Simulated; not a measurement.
**Sc2Os: one candidate of a structure search**

Where does this trial cell of Sc2Os go when cell and atoms are let free?

Program: an electronic-structure code. Level of theory: DFT PBE, scalar-relativistic, plane waves, PAW. These are calculated values, not measurements.

2 further runs of the same task are left out: 1 that didn't finish, 1 set aside as unsound or not needed.

## Step 1: The starting structure

It takes space group P4/nmm (No. 129, tetragonal). Conventional cell: a = 3.075 Å, b = 3.075 Å, c = 13.048 Å, α = 90.00°, β = 90.00°, γ = 90.00°. Sc (site symmetry 4mm) has 8 Sc at 3.08 Å and 4 Os at 3.08 Å as nearest neighbours. Sc (site symmetry 4mm) is surrounded by 12 Sc at 3.08 Å. Around Os (site symmetry 4mm) lie 8 Os at 3.08 Å and 4 Sc at 3.08 Å.

As a file:

```
Sc Os
1.0
     3.07538    0.00000    0.00000
     0.00000    3.07538    0.00000
     0.00000    0.00000   13.04771
Sc Os
4 2
Cartesian
  1.5377 0.0000 9.7858
  0.0000 1.5377 7.6112
  1.5377 0.0000 5.4365
  0.0000 1.5377 3.2619
  1.5377 0.0000 1.0873
  0.0000 1.5377 11.9604
```

A structure generator made this guess: ordered superstructure of fcc (P4/nmm, No. 129). Its size is a rough estimate.

## Step 2: Probe: one point on a coarse mesh

Input file input.yaml:

```yaml
crystal:
  lattice:
    - [3.07537558, 0.0, 0.0]
    - [0.0, 3.07537558, 0.0]
    - [0.0, 0.0, 13.04771356]
  atoms:
    - { symbol: Sc, position: [0.5, 0.0, 0.75] }
    - { symbol: Sc, position: [0.0, 0.5, 0.58333333] }
    - { symbol: Sc, position: [0.5, 0.0, 0.41666667] }
    - { symbol: Sc, position: [0.0, 0.5, 0.25] }
    - { symbol: Os, position: [0.5, 0.0, 0.08333333] }
    - { symbol: Os, position: [0.0, 0.5, 0.91666667] }
basis:
  ecutwfc: 420
kpoints:
  mp_grid: { grid: [6, 6, 2] }
hamiltonian:
  xc: pbe
scf:
  occupations: { method: gaussian, width: 0.1 }
  lower_state_search: "off"
output:
  forces: true
  stress: true
  eigenvalues: true
```

The run is started by

```bash
$ dft run input.yaml --threads 1 --pin off --max-ram 2560MiB --backend cpu --events-out ev --progress --plain --runs-dir out
```

Standard output (excerpt; [...] marks lines left out):

```text
[...]
SCF converged after 9 iterations
Free energy (F): -31309.351856 eV
[...]
E sigma→0 (E₀):  -31309.326526 eV
Entropy (-TS):   -0.050660 eV (-8.443 meV/atom)
Fermi energy:    13.026201 eV
[...]
--- Forces (eV/Å), atoms counted from 1 ---
  atom   1  Sc    -0.00000000     0.00000000     2.60420483
  atom   2  Sc     0.00000000     0.00000000    -0.41597202
  atom   3  Sc     0.00000000     0.00000000     0.41597202
  atom   4  Sc    -0.00000000     0.00000000    -2.60420483
  atom   5  Os    -0.00000000     0.00000000    -2.30146319
  atom   6  Os    -0.00000000     0.00000000     2.30146319
[...]
--- Stress (GPa, compression-positive) ---
       -7.854817       0.000000       0.000000
        0.000000      -7.854817       0.000000
        0.000000       0.000000     -12.588168
  P = ⅓ Tr σ = -9.4326 GPa (-94.326 kbar)
--- Band table (eV; the first three rows and the last of 20) ---
[...]
```

It took 5.6 s on 1 thread of Arm Neoverse V2, shared host; peak memory 0.41 GiB.

Read-out: pressure -9.4 GPa, largest force 2.60 eV/Å, gap on this mesh none (metal). A guess like this is first relaxed loosely on the coarse mesh.

## Step 3: Rough relaxation on the coarse mesh

input.yaml, as its differences from that of step 2:

```diff
@@ -25 +25,6 @@
   eigenvalues: true
+relax:
+  adjacent_minimum: "off"
+  f_tol: 0.04
+  max_steps: 70
+  cell: { stress_tol: 0.4 }
```

The run is started by

```bash
$ dft run input.yaml --threads 1 --pin off --max-ram 2560MiB --backend cpu --events-out ev --progress --plain --runs-dir out
```

Standard output:

```text
Warning: RAYON_NUM_THREADS=1 ignored (pool sized by the plan → 1); use --threads N
Engine: dft, aarch64-unknown-linux-gnu
Pseudopotentials: kind: paw
Pseudopotential: Sc, paw, valence charge 11, recommended cutoff 420 eV (normal), Sc.paw
Pseudopotential: Os, paw, valence charge 16, recommended cutoff 420 eV (normal), Os.paw
Functional definition: PBE
  parameter kappa = 0.804
  parameter beta = 0.06672455060314922
  exchange = pbe_x(kappa = kappa, mu = beta*pi^2/3)
  correlation = pbe_c(beta = beta)
Crystal: 6 atoms, lattice volume = 123.404 Å³
Basis set: ecut = 420 eV, 2435 PW (Γ), exchange–correlation on 48×48×180 points (8 copies of the dense FFT grid, shifted against one another)
Bands: 46, of which v1, the nominal top of the filled ones, is band 38 counted from 1 (37 counted from 0)
Symmetry: 16 space group operations
Space group: P4/nmm (ITA 129), of the structure as read, at distance tolerance 5.0e-5 Å
k-points: 20 of 72
Non-local potential: Sc, projectors of the file, l = 0: 3, l = 1: 2, l = 2: 3, l = 3: 1
Non-local potential: Os, projectors of the file, l = 0: 3, l = 1: 2, l = 2: 2, l = 3: 1
PAW form: soft (Blöchl's): semilocal exchange-correlation on the pseudo side does not see the compensation charge
PAW one-centre angular grid: Sc, 590 points (default); XC on 64 Gauss nodes
PAW one-centre angular grid: Os, 590 points (default); XC on 64 Gauss nodes
Initial density: superposition of atomic densities (neutral atoms: chi_scale 0, normalization atom), corrected by the library's trained network
Initial wavefunctions: pseudopotential atomic-orbital guess
Functional: x = pbe(κ = 0.804, μ = 0.2195149727645171), c = pbe(β = 0.06672455060314922)
SCF iter   1: F=—  HF=-31309.574373 eV  |F-HF|=—  |Δ(HF+E_count)|=         —  Δρ=2.05e-2  dr2=8.35e0  ethr=1.77e-3  ⟨swp⟩=5.7  Hψ=3112  notcnv=0
preconditioner: auto → Kerker (q_TF=auto, 2.517 Å⁻¹)  [metal: Δε(μ)=0.061 eV  Ē_g=2.815 eV  σ=0.100 eV  W_gap=0.33  n_scr=38 (ndim 8)  ℏωp=17.7 eV  f_vac=0.000  D(μ)=7.91/eV (n_scr^D=86)]
SCF iter   2: F=—  HF=-31309.408535 eV  |F-HF|=—  |Δ(HF+E_count)|=   1.66e-1  Δρ=1.03e-2  dr2=2.48e0  ethr=1.77e-3  ⟨swp⟩=1.9  Hψ=1139  notcnv=0  defer=16
SCF iter   3: F=—  HF=-31309.352997 eV  |F-HF|=—  |Δ(HF+E_count)|=   5.55e-2  Δρ=2.63e-3  dr2=2.17e-2  ethr=1.77e-3  ⟨swp⟩=2.1  Hψ=1133  notcnv=0  defer=16
SCF iter   4: F=—  HF=-31309.352000 eV  |F-HF|=—  |Δ(HF+E_count)|=   9.96e-4  Δρ=8.98e-4  dr2=1.28e-2  ethr=2.85e-5  ⟨swp⟩=2.0  Hψ=1226  notcnv=0  defer=20
SCF iter   5: F=—  HF=-31309.351778 eV  |F-HF|=—  |Δ(HF+E_count)|=   2.22e-4  Δρ=2.59e-4  dr2=1.20e-3  ethr=1.69e-5  ⟨swp⟩=1.0  Hψ=894  notcnv=0  defer=20
SCF iter   6: F=—  HF=-31309.351744 eV  |F-HF|=—  |Δ(HF+E_count)|=   3.43e-5  Δρ=6.80e-5  dr2=1.28e-5  ethr=1.57e-6  ⟨swp⟩=1.1  Hψ=897  notcnv=0  defer=20
SCF iter   7: F=—  HF=-31309.351856 eV  |F-HF|=—  |Δ(HF+E_count)|=   1.12e-4  Δρ=1.79e-5  dr2=1.26e-6  ethr=1.69e-8  ⟨swp⟩=1.9  Hψ=990  notcnv=0  defer=21
SCF iter   8: F=—  HF=-31309.351856 eV  |F-HF|=—  |Δ(HF+E_count)|=   2.95e-8  Δρ=5.90e-6  dr2=2.27e-7  ethr=1.66e-9  ⟨swp⟩=1.6  Hψ=981  notcnv=0  defer=21
SCF iter   9: F=-31309.351856 eV  HF=-31309.351856 eV  |F-HF|=2.28e-8  |Δ(HF+E_count)|=   3.39e-9  Δρ=1.83e-6  dr2=2.45e-8  ethr=1.32e-10  ⟨swp⟩=7.7  Hψ=2864  notcnv=0
SCF 1 converged in 9 iterations: F = -31309.351856 eV  dr2 = 2.45e-8
relax step   1: F+E_penalty+E_count = -31309.35185578 eV  Δ(F+E_penalty+E_count) = +0.000e0 eV  max|allowed force component| = 2.604e0 eV/Å  Δτ_max = 0.0000 Å  P = -9.433 GPa  Ω = 123.404 Å³  (9 SCF iters, dr2 threshold 1.00e-7 eV, accepted)
Crystal: 6 atoms, lattice volume = 116.445 Å³
Basis set: ecut = 420 eV, 2243 PW (Γ), exchange–correlation on 48×48×180 points (8 copies of the dense FFT grid, shifted against one another)
Initial density: handed on by an earlier stage of this run
Initial wavefunctions: those handed on with the density
SCF iter   1: F=—  HF=-31311.877134 eV  |F-HF|=—  |Δ(HF+E_count)|=         —  Δρ=3.53e-2  dr2=1.72e1  ethr=3.10e-3  ⟨swp⟩=8.9  Hψ=3405  notcnv=0
preconditioner: auto → Kerker (q_TF=auto, 2.541 Å⁻¹)  [metal: Δε(μ)=0.014 eV  Ē_g=3.149 eV  σ=0.100 eV  W_gap=0.08  n_scr=30 (ndim 8)  ℏωp=18.2 eV  f_vac=0.000  D(μ)=7.28/eV (n_scr^D=84)]
SCF iter   2: F=—  HF=-31311.441740 eV  |F-HF|=—  |Δ(HF+E_count)|=   4.35e-1  Δρ=1.77e-2  dr2=5.16e0  ethr=3.10e-3  ⟨swp⟩=1.8  Hψ=1121  notcnv=0  defer=6
SCF iter   3: F=—  HF=-31311.260823 eV  |F-HF|=—  |Δ(HF+E_count)|=   1.81e-1  Δρ=4.20e-3  dr2=2.00e-1  ethr=3.10e-3  ⟨swp⟩=2.0  Hψ=1005  notcnv=0  defer=9
SCF iter   4: F=—  HF=-31311.251765 eV  |F-HF|=—  |Δ(HF+E_count)|=   9.06e-3  Δρ=1.45e-3  dr2=2.11e-2  ethr=2.63e-4  ⟨swp⟩=1.9  Hψ=1146  notcnv=0  defer=18
SCF iter   5: F=—  HF=-31311.251273 eV  |F-HF|=—  |Δ(HF+E_count)|=   4.91e-4  Δρ=4.07e-4  dr2=4.46e-4  ethr=2.78e-5  ⟨swp⟩=1.2  Hψ=907  notcnv=0  defer=18
SCF iter   6: F=—  HF=-31311.251263 eV  |F-HF|=—  |Δ(HF+E_count)|=   1.06e-5  Δρ=9.46e-5  dr2=3.84e-5  ethr=5.86e-7  ⟨swp⟩=2.0  Hψ=1166  notcnv=0  defer=18
SCF iter   7: F=—  HF=-31311.251259 eV  |F-HF|=—  |Δ(HF+E_count)|=   3.33e-6  Δρ=3.15e-5  dr2=2.21e-6  ethr=5.05e-8  ⟨swp⟩=2.5  Hψ=1352  notcnv=0  defer=18
SCF iter   8: F=-31311.251259 eV  HF=-31311.251259 eV  |F-HF|=1.54e-7  |Δ(HF+E_count)|=   1.92e-7  Δρ=8.40e-6  dr2=1.90e-7  ethr=7.89e-10  ⟨swp⟩=8.0  Hψ=3427  notcnv=0
SCF 2 converged in 8 iterations: F = -31311.251259 eV  dr2 = 1.90e-7
relax step   2: F+E_penalty+E_count = -31311.25125889 eV  Δ(F+E_penalty+E_count) = -1.899e0 eV  max|allowed force component| = 2.018e0 eV/Å  Δτ_max = 0.1969 Å  P = -3.743 GPa  Ω = 116.445 Å³  energy of the carried Pulay correction = +1.522e-3 eV  (8 SCF iters, dr2 threshold 6.00e-7 eV, accepted)
Crystal: 6 atoms, lattice volume = 113.073 Å³
Basis set: ecut = 420 eV, 2119 PW (Γ), exchange–correlation on 48×48×180 points (8 copies of the dense FFT grid, shifted against one another)
iter 1 solved again at ethr=2.28e-3 eV; its pass at ethr=3.10e-3 eV (dr2=1.73e0 eV) is discarded
SCF iter   1: F=—  HF=-31311.929122 eV  |F-HF|=—  |Δ(HF+E_count)|=         —  Δρ=2.27e-2  dr2=1.74e0  ethr=2.28e-3  ⟨swp⟩=1.0  Hψ=4606  notcnv=0
preconditioner: auto → Kerker (q_TF=auto, 2.553 Å⁻¹)  [metal: Δε(μ)=0.017 eV  Ē_g=3.742 eV  σ=0.100 eV  W_gap=0.10  n_scr=30 (ndim 8)  ℏωp=18.5 eV  f_vac=0.000  D(μ)=13.42/eV (n_scr^D=174)]
SCF iter   2: F=—  HF=-31311.799993 eV  |F-HF|=—  |Δ(HF+E_count)|=   1.29e-1  Δρ=1.14e-2  dr2=3.70e-1  ethr=2.28e-3  ⟨swp⟩=1.9  Hψ=974  notcnv=0
SCF iter   3: F=—  HF=-31311.761273 eV  |F-HF|=—  |Δ(HF+E_count)|=   3.87e-2  Δρ=1.78e-3  dr2=9.77e-3  ethr=4.87e-4  ⟨swp⟩=2.0  Hψ=1342  notcnv=0
SCF iter   4: F=—  HF=-31311.761047 eV  |F-HF|=—  |Δ(HF+E_count)|=   2.26e-4  Δρ=4.18e-4  dr2=3.52e-4  ethr=1.29e-5  ⟨swp⟩=1.1  Hψ=1036  notcnv=0
SCF iter   5: F=—  HF=-31311.761011 eV  |F-HF|=—  |Δ(HF+E_count)|=   3.61e-5  Δρ=9.61e-5  dr2=1.29e-5  ethr=4.63e-7  ⟨swp⟩=2.0  Hψ=1160  notcnv=0
SCF iter   6: F=—  HF=-31311.761010 eV  |F-HF|=—  |Δ(HF+E_count)|=   1.17e-6  Δρ=2.18e-5  dr2=1.30e-6  ethr=1.70e-8  ⟨swp⟩=2.1  Hψ=1357  notcnv=0
SCF iter   7: F=-31311.761010 eV  HF=-31311.761010 eV  |F-HF|=1.38e-8  |Δ(HF+E_count)|=   1.10e-7  Δρ=5.30e-6  dr2=2.86e-8  ethr=7.89e-10  ⟨swp⟩=7.2  Hψ=3229  notcnv=0
SCF 3 converged in 7 iterations: F = -31311.761010 eV  dr2 = 2.86e-8
relax step   3: F+E_penalty+E_count = -31311.76100999 eV  Δ(F+E_penalty+E_count) = -5.098e-1 eV  max|allowed force component| = 1.728e0 eV/Å  Δτ_max = 0.1949 Å  P = +7.196 GPa  Ω = 113.073 Å³  energy of the carried Pulay correction = +2.292e-3 eV  (7 SCF iters, dr2 threshold 6.00e-7 eV, accepted)
[... 14 lines left out ...]
relax step   4: F+E_penalty+E_count = -31312.23634948 eV  Δ(F+E_penalty+E_count) = -4.753e-1 eV  max|allowed force component| = 2.746e-1 eV/Å  Δτ_max = 0.1849 Å  P = -1.442 GPa  Ω = 122.507 Å³  energy of the carried Pulay correction = +1.915e-4 eV  (10 SCF iters, dr2 threshold 6.00e-7 eV, accepted)
[... 12 lines left out ...]
relax step   5: F+E_penalty+E_count = -31312.33236555 eV  Δ(F+E_penalty+E_count) = -9.602e-2 eV  max|allowed force component| = 5.585e-1 eV/Å  Δτ_max = 0.0979 Å  P = -1.151 GPa  Ω = 122.981 Å³  energy of the carried Pulay correction = +9.024e-5 eV  (8 SCF iters, dr2 threshold 6.00e-7 eV, accepted)
[... 13 lines left out ...]
relax step   6: F+E_penalty+E_count = -31312.37938375 eV  Δ(F+E_penalty+E_count) = -4.702e-2 eV  max|allowed force component| = 8.861e-2 eV/Å  Δτ_max = 0.0515 Å  P = -0.491 GPa  Ω = 121.397 Å³  energy of the carried Pulay correction = +4.301e-4 eV  (9 SCF iters, dr2 threshold 6.00e-7 eV, accepted)
[... 12 lines left out ...]
relax step   7: F+E_penalty+E_count = -31312.38515430 eV  Δ(F+E_penalty+E_count) = -5.771e-3 eV  max|allowed force component| = 4.818e-2 eV/Å  Δτ_max = 0.0208 Å  P = -0.220 GPa  Ω = 120.532 Å³  energy of the carried Pulay correction = +6.177e-4 eV  (7 SCF iters, dr2 threshold 6.00e-7 eV, accepted)
[... 11 lines left out ...]
relax step   8: F+E_penalty+E_count = -31312.38558453 eV  Δ(F+E_penalty+E_count) = -4.302e-4 eV  max|allowed force component| = 1.045e-2 eV/Å  Δτ_max = 0.0033 Å  P = -0.047 GPa  Ω = 120.414 Å³  energy of the carried Pulay correction = +6.433e-4 eV  (6 SCF iters, dr2 threshold 5.44e-7 eV, accepted)
Basis set: ecut = 420 eV, 2283 PW (Γ), exchange–correlation on 40×40×192 points (8 copies of the dense FFT grid, shifted against one another)
Initial wavefunctions: pseudopotential atomic-orbital guess (no wavefunctions were taken with the density)
iter 1 solved again at ethr=3.21e-7 eV; its pass at ethr=3.10e-3 eV (dr2=2.44e-4 eV) is discarded
SCF iter   1: F=—  HF=-31312.384578 eV  |F-HF|=—  |Δ(HF+E_count)|=         —  Δρ=2.77e-4  dr2=4.63e-6  ethr=3.21e-7  ⟨swp⟩=3.3  Hψ=5544  notcnv=0
preconditioner: auto → Kerker (q_TF=auto, 2.527 Å⁻¹)  [metal: Δε(μ)=0.012 eV  Ē_g=3.628 eV  σ=0.100 eV  W_gap=0.07  n_scr=30 (ndim 8)  ℏωp=17.9 eV  f_vac=0.000  D(μ)=8.00/eV (n_scr^D=94)]
SCF iter   2: F=—  HF=-31312.384638 eV  |F-HF|=—  |Δ(HF+E_count)|=   6.04e-5  Δρ=1.41e-4  dr2=1.16e-6  ethr=6.09e-9  ⟨swp⟩=1.1  Hψ=936  notcnv=0
SCF iter   3: F=—  HF=-31312.384690 eV  |F-HF|=—  |Δ(HF+E_count)|=   5.16e-5  Δρ=6.86e-6  dr2=1.17e-8  ethr=1.52e-9  ⟨swp⟩=2.5  Hψ=1699  notcnv=0
iter 4 did not close the SCF: its close was put off for the readings that it lacked (scf_convergence_deferred on its scf_iter line)
SCF iter   4: F=-31312.384690 eV  HF=-31312.384690 eV  |F-HF|=3.71e-10  |Δ(HF+E_count)|=   7.23e-8  Δρ=9.46e-7  dr2=1.22e-9  ethr=1.55e-11  ⟨swp⟩=2.4  Hψ=1403  notcnv=0
iter 5 did not close the SCF: its close was put off for the readings that it lacked (scf_convergence_deferred on its scf_iter line)
SCF iter   5: F=-31312.384690 eV  HF=-31312.384690 eV  |F-HF|=1.56e-10  |Δ(HF+E_count)|=  4.00e-10  Δρ=1.54e-7  dr2=1.85e-10  ethr=1.61e-12  ⟨swp⟩=1.1  Hψ=924  notcnv=0
SCF iter   6: F=-31312.384690 eV  HF=-31312.384690 eV  |F-HF|=1.46e-11  |Δ(HF+E_count)|=  7.28e-12  Δρ=5.20e-8  dr2=1.66e-11  ethr=1.00e-12  ⟨swp⟩=2.1  Hψ=2046  notcnv=0
SCF 9 converged in 6 iterations: F = -31312.384690 eV  dr2 = 1.66e-11
relax step   9: F+E_penalty+E_count = -31312.38468991 eV  Δ(F+E_penalty+E_count) = +8.946e-4 eV  max|allowed force component| = 1.021e-2 eV/Å  Δτ_max = 0.0000 Å  P = -0.038 GPa  Ω = 120.414 Å³  stress off target by 4.43e-2 GPa  SCF on the basis re-selected at this cell (its energy is not comparable with the rows above)  (6 SCF iters)
basis re-selected at this cell: Δ(F+E_penalty+E_count) = +8.946e-4 eV, ΔP = +0.009 GPa vs the last step (what re-selecting the basis moved, of the pressure what is left beyond the Pulay correction that the steps carried, after the strain that the cell walked since its last selection, with what the two solves' SCF thresholds leave and, on support functions, any second-order correction that the steps lacked; it is no measure of the basis error at this ecutwfc). The dense FFT grid was sized anew with the basis: this SCF ran on 20×20×96 points, the steps before it on 24×24×90, so part of this shift can come from that change (see relax.cell in the input reference). This SCF's stress stands 4.43e-2 GPa from its target on what of the cell is left free (relax.cell.stress_tol is 4.00e-1 GPa) and its largest allowed force component is 1.02e-2 eV/Å (relax.f_tol is 4.00e-2 eV/Å): within both
SCF converged after 6 iterations
Free energy (F): -31312.384690 eV
Harris-Foulkes:  -31312.384690 eV  (|F-HF|=1.46e-11)
Internal energy: -31312.344683 eV  (E = F + TS)
E sigma→0 (E₀):  -31312.364686 eV
Entropy (-TS):   -0.040007 eV (-6.668 meV/atom)
Fermi energy:    13.666248 eV
--- Per-component energies (eV) ---
  E_band       = -997.039882
  E_kinetic    = 2165.981019
  E_local      = -10074.916305  (includes V_loc(G=0)·N_el)
  E_nonlocal   = 328.464157
  E_hartree    = 4275.154061
  E_xc         = -950.384681
  E_vxc        = -1084.226340  (∫ρ·V_xc dr)
  E_paw        = -21845.185717  (= ΣΔE_a)
  E_vpaw       = -882.650900  (= ΣTr[D̂ρ^β])
  E_aug_tail   = -0.000081  (compensation charges beyond the density's cutoff)
  E_ewald      = -5211.457136
  E_smearing   = -0.040007  (= −TS)
  E_closure    = -0.000000  (closes the sum)
  Σ components = -31312.384690   (vs F -31312.384690, Δ=0.00e0)
--- Forces (eV/Å), atoms counted from 1 ---
  atom   1  Sc     0.00000000     0.00000000     0.00946970
  atom   2  Sc    -0.00000000     0.00000000    -0.00913240
  atom   3  Sc    -0.00000000     0.00000000     0.00913240
  atom   4  Sc     0.00000000     0.00000000    -0.00946970
  atom   5  Os    -0.00000000     0.00000000    -0.01020605
  atom   6  Os    -0.00000000     0.00000000     0.01020605
  max |Σ_I F_I| component: 1.73e-18 eV/Å
--- Stress (GPa, compression-positive) ---
       -0.044267       0.000000       0.000000
        0.000000      -0.044267       0.000000
        0.000000       0.000000      -0.023975
  P = ⅓ Tr σ = -0.0375 GPa (-0.375 kbar)
--- Band table (eV; the first three rows and the last of 20) ---
  k-point 0: bands = ["-72.7323", "-72.6382", "-35.8264", "-35.8263", "-35.6118", "-35.5767", "-32.2593", "-32.1902", "-32.1902", "-31.8406", "-31.8406", "-31.8057", "-14.3882", "-14.3699", "-14.2308", "-14.2308", "-14.2307", "-14.2307", "-14.2160", "-14.0214", "-14.0214", "-14.0155", "-13.9769", "-13.9769", "4.9357", "7.5309", "7.8520", "8.8191", "8.9606", "10.3208", "10.9020", "11.0179", "11.2484", "11.2484", "12.5316", "13.3024", "13.3110", "13.5448", "13.6992", "13.7196", "13.8468", "13.8468", "14.1800", "14.7979", "15.0044", "15.0548"]
  k-point 1: bands = ["-72.7323", "-72.6382", "-35.8264", "-35.8263", "-35.6118", "-35.5767", "-32.2593", "-32.1902", "-32.1902", "-31.8406", "-31.8406", "-31.8057", "-14.3858", "-14.3727", "-14.2308", "-14.2308", "-14.2307", "-14.2307", "-14.2156", "-14.0214", "-14.0214", "-14.0156", "-13.9769", "-13.9769", "4.9364", "7.5231", "7.8520", "8.6102", "9.5377", "9.7703", "10.9019", "11.2039", "11.2484", "11.2484", "12.5316", "13.3562", "13.3873", "13.5062", "13.5238", "13.8465", "13.8465", "13.9013", "14.1374", "14.6978", "15.0044", "15.1505"]
  k-point 2: bands = ["-72.7235", "-72.6420", "-35.8093", "-35.8092", "-35.5928", "-35.5623", "-32.2792", "-32.2693", "-32.1620", "-31.8698", "-31.8590", "-31.7875", "-14.3742", "-14.3712", "-14.3619", "-14.3540", "-14.2185", "-14.2185", "-14.2095", "-14.1612", "-14.0997", "-14.0073", "-14.0066", "-13.9680", "5.5508", "7.7075", "8.4560", "9.3185", "9.3334", "10.5033", "11.0324", "11.1654", "11.1761", "11.6669", "11.7318", "13.0624", "13.4279", "13.4722", "13.5999", "13.9567", "14.0456", "14.4223", "14.4427", "14.4543", "14.6174", "14.9829"]
  k-point 19: bands = ["-72.6646", "-72.6646", "-35.6910", "-35.6910", "-35.4622", "-35.4622", "-32.4816", "-32.4816", "-31.9905", "-31.9905", "-31.9805", "-31.9805", "-14.6977", "-14.6977", "-14.6972", "-14.6972", "-14.5020", "-14.5020", "-14.4194", "-14.4194", "-14.2296", "-14.2296", "-14.0083", "-14.0083", "7.9382", "7.9382", "8.7042", "8.7042", "11.3844", "11.3844", "11.4308", "11.4308", "12.3093", "12.3093", "13.5351", "13.5351", "13.5775", "13.5775", "14.8858", "14.8858", "15.2823", "15.2823", "15.3247", "15.3247", "15.7818", "15.7818"]
--- Relaxed structure (8 steps of the walk, 8 accepted, 1 SCFs on fresh bases) ---
  F+E_penalty+E_count = -31312.38468991 eV   max|allowed force component| = 1.021e-2 eV/Å   (the final SCF, on the basis selected at the relaxed cell)
  cell:  # Å, volume = 120.4143 Å³
    - [2.944981603206685, 1.0855786028207797e-33, 0.0]
    - [1.0855786028207797e-33, 2.944981603206685, 0.0]
    - [0.0, 0.0, 13.883946396076094]
  atoms:
    - { symbol: Sc, position: [0.5, 1.7613061649494905e-35, 0.7955621080751825] }
    - { symbol: Sc, position: [-3.482860628259483e-35, 0.5, 0.5920825912965052] }
    - { symbol: Sc, position: [0.5, 4.276423536147513e-50, 0.4079174087034947] }
    - { symbol: Sc, position: [3.6969082524721035e-35, 0.5, 0.20443789192481737] }
    - { symbol: Os, position: [0.5, 2.739809589921427e-35, 0.05811665762447476] }
    - { symbol: Os, position: [2.5838606065665233e-35, 0.5, 0.9418833423755252] }
```

Wall time 53 s (1 thread of Arm Neoverse V2, shared host); peak memory 0.43 GiB.

Relaxation path:

```
step  energy from step 1 (eV/cell)  largest force component (eV/Å)  pressure (GPa)  volume (Å³)
   1                        0.0000                          2.6042           -9.43       123.40
   2                       -1.8994                          2.0176           -3.74       116.44
   3                       -2.4092                          1.7285            7.20       113.07
   4                       -2.8845                          0.2746           -1.44       122.51
   5                       -2.9805                          0.5585           -1.15       122.98
   6                       -3.0275                          0.0886           -0.49       121.40
   7                       -3.0333                          0.0482           -0.22       120.53
   8                       -3.0337                          0.0104           -0.05       120.41
   9                       -3.0328                          0.0102           -0.04       120.41
```

Step 1 is the start. Step 9 repeats the geometry before it on a plane-wave basis chosen anew for that cell, so its energy need not be comparable with the rows above.

|  | before | after | change |
| --- | --- | --- | --- |
| a (Å) | 3.075 | 2.945 | -4.2 % |
| b (Å) | 3.075 | 2.945 | -4.2 % |
| c (Å) | 13.048 | 13.884 | +6.4 % |
| volume (Å³/atom) | 20.57 | 20.07 | -2.4 % |
| shortest distance (Å) | 3.075 | 2.635 | -14.3 % |
| space group (0.01 Å) | P4/nmm | P4/nmm | same |

The run keeps the 16 symmetry operations of the start, so it could not have lowered the symmetry.

(Continued in part 2 of 2.)
